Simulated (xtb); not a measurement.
# C3H8AsB (SMILES B[AsH]CC=C): GFN2-xTB

Aim: a structure relaxation of C3H8AsB. 

Program for the calculation: xtb 6.7.1.

4 further runs of the same task are left out: 1 that didn't finish, 3 set aside as unsound or not needed.

## Step 1: The system as given

C3H8AsB has 13 atoms, charge 0, and is taken as a singlet. As SMILES, `B[AsH]CC=C`. Geometry: a GFN2-xTB relaxation, a rough one for these elements and not checked as a minimum. This is one conformer, not always the lowest. The run starts from this shape.

Bond lengths: B1–As2 1.975 Å, As2–C3 2.021 Å, C3–C4 1.483 Å, C4–C5 1.323 Å, B1–H6 1.171 Å, B1–H7 1.173 Å, As2–H8 1.505 Å, C3–H9 1.094 Å, C3–H10 1.092 Å, C4–H11 1.085 Å, C5–H12 1.077 Å, C5–H13 1.079 Å. Some angles: B1–As2–C3 98.0°, As2–C3–C4 110.8°, C3–C4–C5 124.5°, B1–As2–H8 96.3°, C3–As2–H8 95.9°, As2–B1–H6 121.7°, As2–B1–H7 120.3°, As2–C3–H9 105.7°, As2–C3–H10 109.7°, C4–C3–H9 110.6°.

## Step 2: A geometry optimisation at GFN2-xTB

.CHRG

```
0
```

.UHF

```
0
```

struc.xyz

```xyz
13

B     -0.83570000     2.27130000     1.35754000
As    -0.41845000     0.35106000     1.56028000
C      0.64642000     0.11359000    -0.14069000
C      0.81142000    -1.32401000    -0.46331000
C      0.22437000    -1.93581000    -1.47824000
H     -1.87504000     2.71058000     1.66908000
H     -0.00177000     3.02552000     1.02448000
H     -1.71858000    -0.15996000     1.00027000
H      1.61758000     0.57987000     0.05022000
H      0.15645000     0.64387000    -0.95933000
H      1.44428000    -1.88509000     0.21584000
H      0.36014000    -2.98703000    -1.66753000
H     -0.41112000    -1.40389000    -2.16863000
```

Run with:

```
$ xtb struc.xyz --gfn 2 -o vtight | tee out.txt
```

The log of the run:

```text
* xtb version 6.7.1
   ID    Z sym.   atoms
    1    5 B      1
    2   33 As     2
    3    6 C      3-5
    4    1 H      6-13

           -------------------------------------------------
          |                Calculation Setup                |
           -------------------------------------------------

          program call               : xtb struc.xyz --gfn 2 -o vtight
          coordinate file            : struc.xyz
          omp threads                :                     1

           -------------------------------------------------
          |                 G F N 2 - x T B                 |
           -------------------------------------------------

      * Hamiltonian:
        H0-scaling (s, p, d)           1.850000    2.230000    2.230000
        zeta-weighting                 0.500000
      * Dispersion:
        s8                             2.700000
        a1                             0.520000
        a2                             5.000000
        s9                             5.000000
      * Repulsion:
        kExp                           1.500000    1.000000
        rExp                           1.000000
      * Coulomb:
        alpha                          2.000000
        third order                    shell-resolved
        anisotropic                    true
        a3                             3.000000
        a5                             4.000000
        cn-shift                       1.200000
        cn-exp                         4.000000
        max-rad                        5.000000

          ...................................................
          :                      SETUP                      :
          :.................................................:
          :  # basis functions                  34          :
          :  # atomic orbitals                  33          :
          :  # shells                           19          :
          :  # electrons                        28          :
          :  max. iterations                   250          :
          :  Hamiltonian                  GFN2-xTB          :
          :  restarted?                      false          :
          :  GBSA solvation                  false          :
          :  PC potential                    false          :
          :  electronic temp.          300.0000000     K    :
          :  accuracy                    1.0000000          :
          :  -> integral cutoff          0.2500000E+02      :
          :  -> integral neglect         0.1000000E-07      :
          :  -> SCF convergence          0.1000000E-05 Eh   :
          :  -> wf. convergence          0.1000000E-03 e    :
          :  Broyden damping             0.4000000          :
          :  net charge                          0          :
          :  unpaired electrons                  0          :
          ...................................................

 iter      E             dE          RMSdq      gap      omega  full diag
   1    -13.9329535 -0.139330E+02  0.106E+01    4.11       0.0  T
   2    -13.8279967  0.104957E+00  0.789E+00    1.41       1.0  T
   3    -14.1023198 -0.274323E+00  0.600E+00    3.54       1.0  T
[... 11 lines of this table left out ...]
  15    -14.2289156 -0.697808E-09  0.113E-04    2.66     246.5  T

   *** convergence criteria satisfied after 15 iterations ***

         #    Occupation            Energy/Eh            Energy/eV
      -------------------------------------------------------------
         1        2.0000           -0.6184147             -16.8279
       ...           ...                  ...                  ...
         8        2.0000           -0.4603488             -12.5267
         9        2.0000           -0.4497182             -12.2375
        10        2.0000           -0.4343463             -11.8192
[... 8 lines of this table left out ...]
        19                          0.0419729               1.1421
       ...                                ...                  ...
        33                          0.9255975              25.1868
      -------------------------------------------------------------
                  HL-Gap            0.0978581 Eh            2.6629 eV
             Fermi-level           -0.3199259 Eh           -8.7056 eV

 SCC (total)                   0 d,  0 h,  0 min,  0.038 sec
 SCC setup                      ...        0 min,  0.000 sec (  0.439%)
 Dispersion                     ...        0 min,  0.000 sec (  0.238%)
 classical contributions        ...        0 min,  0.000 sec (  0.084%)
 integral evaluation            ...        0 min,  0.005 sec ( 14.074%)
 iterations                     ...        0 min,  0.020 sec ( 53.644%)
 molecular gradient             ...        0 min,  0.012 sec ( 30.830%)
 printout                       ...        0 min,  0.000 sec (  0.618%)

[... 3 lines left out ...]
         :: total energy             -14.033445700208 Eh    ::
[... 39 lines left out ...]
          :   energy convergence         0.1000000E-06 Eh   :
          :   grad. convergence          0.2000000E-03 Eh/α :
[... 26 lines left out ...]
 * total energy  :   -14.0334457 Eh     change       -0.9061196E-11 Eh
[... 17 lines left out ...]
 * total energy  :   -14.0334480 Eh     change       -0.2338604E-05 Eh
[... 18 lines left out ...]
 * total energy  :   -14.0334485 Eh     change       -0.4326352E-06 Eh
[... 18 lines left out ...]
 * total energy  :   -14.0334551 Eh     change       -0.6643145E-05 Eh
[... 18 lines left out ...]
 * total energy  :   -14.0334579 Eh     change       -0.2772362E-05 Eh
[... 18 lines left out ...]
 * total energy  :   -14.0334619 Eh     change       -0.4032399E-05 Eh
[... 16 lines left out ...]
 * total energy  :   -14.0334658 Eh     change       -0.3892605E-05 Eh
[... 17 lines left out ...]
 * total energy  :   -14.0334702 Eh     change       -0.4421503E-05 Eh
[... 17 lines left out ...]
 * total energy  :   -14.0334743 Eh     change       -0.4094822E-05 Eh
[... 17 lines left out ...]
 * total energy  :   -14.0334773 Eh     change       -0.2937738E-05 Eh
[... 17 lines left out ...]
 * total energy  :   -14.0334792 Eh     change       -0.1906854E-05 Eh
[... 17 lines left out ...]
 * total energy  :   -14.0334801 Eh     change       -0.9618268E-06 Eh
[... 16 lines left out ...]
 * total energy  :   -14.0334806 Eh     change       -0.4824631E-06 Eh
[... 16 lines left out ...]
 * total energy  :   -14.0334809 Eh     change       -0.3232763E-06 Eh
[... 15 lines left out ...]
 * total energy  :   -14.0334813 Eh     change       -0.3109222E-06 Eh
[... 16 lines left out ...]
 * total energy  :   -14.0334816 Eh     change       -0.3046569E-06 Eh
[... 15 lines left out ...]
 * total energy  :   -14.0334818 Eh     change       -0.2094642E-06 Eh
[... 16 lines left out ...]
 * total energy  :   -14.0334819 Eh     change       -0.9490686E-07 Eh
[... 4 lines left out ...]
   *** GEOMETRY OPTIMIZATION CONVERGED AFTER 18 ITERATIONS ***
[... 2 lines left out ...]
 total energy gain   :        -0.0000362 Eh       -0.0227 kcal/mol
[... 15 lines left out ...]
 final structure:
[... 38 lines left out ...]
          |                Final Singlepoint                |
[... 18 lines left out ...]
          :  -> SCF convergence          0.1000000E-05 Eh   :
          :  -> wf. convergence          0.1000000E-03 e    :
[... 10 lines left out ...]
   *** convergence criteria satisfied after 3 iterations ***
[... 16 lines left out ...]
 SCC (total)                   0 d,  0 h,  0 min,  0.023 sec
 SCC setup                      ...        0 min,  0.000 sec (  0.508%)
 Dispersion                     ...        0 min,  0.000 sec (  0.318%)
 classical contributions        ...        0 min,  0.000 sec (  0.111%)
 integral evaluation            ...        0 min,  0.002 sec ( 10.664%)
 iterations                     ...        0 min,  0.006 sec ( 26.569%)
 molecular gradient             ...        0 min,  0.014 sec ( 60.918%)
 printout                       ...        0 min,  0.000 sec (  0.796%)

         :::::::::::::::::::::::::::::::::::::::::::::::::::::
         ::                     SUMMARY                     ::
         :::::::::::::::::::::::::::::::::::::::::::::::::::::
         :: total energy             -14.033481860479 Eh    ::
         :: gradient norm              0.000026348995 Eh/a0 ::
         :: HOMO-LUMO gap              2.664390530283 eV    ::
         ::.................................................::
         :: SCC energy               -14.228935706129 Eh    ::
         :: -> isotropic ES            0.017950634422 Eh    ::
         :: -> anisotropic ES          0.003085460839 Eh    ::
         :: -> anisotropic XC          0.006850986007 Eh    ::
         :: -> dispersion             -0.007983973353 Eh    ::
         :: repulsion energy           0.195453845650 Eh    ::
         :: add. restraining           0.000000000000 Eh    ::
         :: total charge              -0.000000000000 e     ::
         :::::::::::::::::::::::::::::::::::::::::::::::::::::

           -------------------------------------------------
          |                Property Printout                |
           -------------------------------------------------

    * Orbital Energies and Occupations

         #    Occupation            Energy/Eh            Energy/eV
      -------------------------------------------------------------
         1        2.0000           -0.6183917             -16.8273
         2        2.0000           -0.5978841             -16.2693
         3        2.0000           -0.5754846             -15.6597
[... 21 lines of this table left out ...]
        25                          0.2157448               5.8707
       ...                                ...                  ...
        33                          0.9242722              25.1507
      -------------------------------------------------------------
                  HL-Gap            0.0979146 Eh            2.6644 eV
             Fermi-level           -0.3199447 Eh           -8.7061 eV

     #   Z          covCN         q      C6AA      α(0)
     1   5 B        2.830     0.221    17.958     7.078
     2  33 As       2.896     0.029   213.408    26.772
     3   6 C        3.744    -0.085    22.201     6.722
[... 9 lines of this table left out ...]
    13   1 H        0.926     0.033     2.550     2.497

 Mol. C6AA /au·bohr⁶  :       2377.416008
 Mol. C8AA /au·bohr⁸  :      83020.401997
 Mol. α(0) /au        :         81.029348

Wiberg/Mayer (AO) data.
largest (>0.10) Wiberg bond orders for each atom

 ---------------------------------------------------------------------------
     #   Z sym  total        # sym  WBO       # sym  WBO       # sym  WBO
 ---------------------------------------------------------------------------
     1   5 B    3.182 --     2 As   1.145     6 H    0.970     7 H    0.969
     2  33 As   3.206 --     1 B    1.145     3 C    0.941     8 H    0.938
     3   6 C    3.990 --     4 C    1.057    10 H    0.961     9 H    0.945
                             2 As   0.941
     4   6 C    3.992 --     5 C    1.937     3 C    1.057    11 H    0.957
     5   6 C    3.990 --     4 C    1.937    12 H    0.977    13 H    0.974
     6   1 H    0.990 --     1 B    0.970
[... 6 lines of this table left out ...]
    13   1 H    0.999 --     5 C    0.974
 ---------------------------------------------------------------------------

Topologies differ in total number of bonds
Writing topology from bond orders to xtbtopo.mol

molecular dipole:
                 x           y           z       tot (Debye)
 q only:        0.116      -0.011       0.146
   full:        0.082       0.392      -0.329       1.318
molecular quadrupole (traceless):
                xx          xy          yy          xz          yz          zz
 q only:       -0.023       0.244      -1.336       0.775      -0.535       1.359
  q+dip:        1.337      -0.415       0.976       2.128       0.571      -2.313
   full:        1.228      -0.106       0.023       1.766       1.056      -1.251

           -------------------------------------------------
          |                Geometry Summary                 |
           -------------------------------------------------

      molecular mass/u    :      129.8283563
   center of mass at/Å    :       -0.1486758       0.1036872       0.8242877
  moments of inertia/u·Å² :        0.6092534E+02   0.3194934E+03   0.3420784E+03
rotational constants/cm⁻¹ :        0.2766933E+00   0.5276364E-01   0.4928003E-01

 * 11 selected distances

     #   Z          #   Z                                           value/Å
     1   5 B        2  33 As                                      1.9759464 (max)
     3   6 C        4   6 C                                       1.4822819
     4   6 C        5   6 C                                       1.3225400
     1   5 B        6   1 H                                       1.1708981
     1   5 B        7   1 H                                       1.1726249
     2  33 As       8   1 H                                       1.5051565
     3   6 C        9   1 H                                       1.0942191
     3   6 C       10   1 H                                       1.0914076
     4   6 C       11   1 H                                       1.0845332
     5   6 C       12   1 H                                       1.0766425 (min)
     5   6 C       13   1 H                                       1.0786042

 * 5 distinct bonds (by element types)

   Z      Z             #   av. dist./Å        max./Å        min./Å
   1 H    5 B           2     1.1717615     1.1726249     1.1708981
   1 H    6 C           5     1.0850813     1.0942191     1.0766425
   6 C    6 C           2     1.4024110     1.4822819     1.3225400
   1 H   33 As          1     1.5051565     1.5051565     1.5051565
   5 B   33 As          1     1.9759464     1.9759464     1.9759464

optimized geometry written to: xtbopt.xyz

           -------------------------------------------------
          | TOTAL ENERGY              -14.033481860479 Eh   |
          | GRADIENT NORM               0.000026348995 Eh/α |
          | HOMO-LUMO GAP               2.664390530283 eV   |
           -------------------------------------------------

------------------------------------------------------------------------
------------------------------------------------------------------------
 total:
 * wall-time:     0 d,  0 h,  0 min,  0.476 sec
 *  cpu-time:     0 d,  0 h,  0 min,  0.327 sec
 * ratio c/w:     0.686 speedup
 SCF:
 * wall-time:     0 d,  0 h,  0 min,  0.038 sec
 *  cpu-time:     0 d,  0 h,  0 min,  0.019 sec
 * ratio c/w:     0.507 speedup
 ANC optimizer:
 * wall-time:     0 d,  0 h,  0 min,  0.388 sec
 *  cpu-time:     0 d,  0 h,  0 min,  0.284 sec
 * ratio c/w:     0.732 speedup
```

Standard error:

```text
normal termination of xtb
```

It also wrote xtbopt.xyz:

```text
13
 energy: -14.033481860479 gnorm: 0.000026348995 xtb: 6.7.1
B           -0.83729134587695        2.25931855626453        1.34145687713171
As          -0.39716650624464        0.34757140639613        1.57783846740853
C            0.69600993701151        0.09872483982887       -0.10420825329931
C            0.78579032130144       -1.33663944447622       -0.46313471342002
C            0.17793624081865       -1.88647670367713       -1.50106736752623
H           -1.88335584712205        2.68714934900177        1.64758099664718
H           -0.01778025702215        3.02004217355838        0.98825717709976
H           -1.68412784837486       -0.18139840113264        1.00388977016199
H            1.68718831001126        0.50334101779104        0.12199166093404
H            0.25785355185898        0.67772426545878       -0.91903885427824
H            1.37562141855534       -1.95110490150854        0.20823971241913
H            0.25557755982498       -2.93821409594556       -1.71781399709757
H           -0.41625553474135       -1.30003806155955       -2.18401147618085
```

It took 0.58 s on 1 thread of Intel Xeon at 2.50GHz (Skylake/Cascade Lake), shared host.

Step by step:

```csv
step,energy from the first frame kept (eV)
0,0.0000
1,-0.0001
2,-0.0001
3,-0.0003
4,-0.0003
5,-0.0004
6,-0.0005
7,-0.0007
8,-0.0008
9,-0.0009
10,-0.0009
11,-0.0009
12,-0.0009
13,-0.0010
14,-0.0010
15,-0.0010
16,-0.0010
17,-0.0010
```

After the run. Bond lengths: B1–As2 1.976 Å, As2–C3 2.021 Å, C3–C4 1.482 Å, C4–C5 1.323 Å, B1–H6 1.171 Å, B1–H7 1.173 Å, As2–H8 1.505 Å, C3–H9 1.094 Å, C3–H10 1.091 Å, C4–H11 1.085 Å, C5–H12 1.077 Å, C5–H13 1.079 Å. Some angles: B1–As2–C3 98.0°, As2–C3–C4 110.7°, C3–C4–C5 124.4°, B1–As2–H8 96.0°, C3–As2–H8 95.8°, As2–B1–H6 121.4°, As2–B1–H7 120.5°, As2–C3–H9 105.8°, As2–C3–H10 109.8°, C4–C3–H9 110.7°.

## Step 3: What came out

Level: GFN2-xTB.

| quantity | value |
| --- | --- |
| total energy at the end | -14.03348 Eh |
| dipole moment | 1.32 D |
| HOMO energy | -10.04 eV |
| LUMO energy | -7.37 eV |
| HOMO–LUMO gap | 2.66 eV |
| dispersion energy | -20.96 kJ/mol |
| mean polarisability (D4 model) | 81.0 bohr³ |

**Reading.** At the final geometry: Bond lengths: B1–As2 1.976 Å, As2–C3 2.021 Å, C3–C4 1.482 Å, C4–C5 1.323 Å, B1–H6 1.171 Å, B1–H7 1.173 Å, As2–H8 1.505 Å, C3–H9 1.094 Å, C3–H10 1.091 Å, C4–H11 1.085 Å, C5–H12 1.077 Å, C5–H13 1.079 Å. Some angles: B1–As2–C3 98.0°, As2–C3–C4 110.7°, C3–C4–C5 124.4°, B1–As2–H8 96.0°, C3–As2–H8 95.8°, As2–B1–H6 121.4°, As2–B1–H7 120.5°, As2–C3–H9 105.8°, As2–C3–H10 109.8°, C4–C3–H9 110.7°. The optimisation took 18 steps and changed the energy by -0.001 eV.
